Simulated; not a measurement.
# ZrO2: the cost of one run

Computed with an electronic-structure code (DFT PBE, scalar-relativistic, plane waves, PAW, unless a step's input says otherwise).

The COD entry that gives the cell may itself be a prediction, so a difference from it is no test against experiment.

### 1 The structure to begin with

Symmetry: P4_2/mnm, No. 136, tetragonal system. The conventional cell has a = 4.523 Å, b = 4.523 Å, c = 3.119 Å, α = 90.00°, β = 90.00°, γ = 90.00°. Around Ru (site symmetry mmm) lie 6 O at 1.96 to 1.99 Å. O (site symmetry m2m) has 3 Ru at 1.96 to 1.99 Å as nearest neighbours.

Structure file:

```
CELL_PARAMETERS angstrom
4.52300 0.00000 0.00000
0.00000 4.52300 0.00000
0.00000 0.00000 3.11920
ATOMIC_POSITIONS crystal
Ru 0.00000 0.00000 0.00000
Ru 0.50000 0.50000 0.50000
O 0.30568 0.30568 0.00000
O 0.19432 0.80568 0.50000
O 0.69432 0.69432 0.00000
O 0.80568 0.19432 0.50000
```

This cell was relaxed beforehand with the same method: volume 10.64 Å³/atom, gap on the mesh none (metal).

(A quick probe on a coarse mesh, which set the mesh and smearing, is not shown.)

### 3 The relaxation (ZrO2, the other end member)

The input, input.yaml:

```yaml
crystal:
  lattice:
    - [4.8178944195, 0.0, 0.0]
    - [0.0, 4.8178944195, 0.0]
    - [0.0, 0.0, 3.3225667854]
  atoms:
    - { symbol: Zr, position: [0.0, 0.0, 0.0] }
    - { symbol: Zr, position: [0.5, 0.5, 0.5] }
    - { symbol: O, position: [0.3056844486, 0.3056844486, 0.0] }
    - { symbol: O, position: [0.1943155514, 0.8056844486, 0.5] }
    - { symbol: O, position: [0.6943155514, 0.6943155514, 0.0] }
    - { symbol: O, position: [0.8056844486, 0.1943155514, 0.5] }
basis:
  ecutwfc: 420
kpoints:
  mp_grid: { grid: [6, 6, 8] }
hamiltonian:
  xc: pbe
scf:
  occupations: { method: gaussian, width: 0.02 }
output:
  forces: true
  stress: true
  eigenvalues: true
relax:
  adjacent_minimum: "off"
  f_tol: 0.01
  max_steps: 60
  cell: { stress_tol: 0.1 }
```

Launch:

```bash
$ dft run input.yaml --threads 2 --pin off --max-ram 5120MiB --backend cpu --events-out ev --progress --plain --runs-dir out
```

**Question.** How long does this run take on 2 threads of Arm Neoverse V1, shared host, and how much memory does it need?

About 30 s, with a peak of 0.41 GiB.
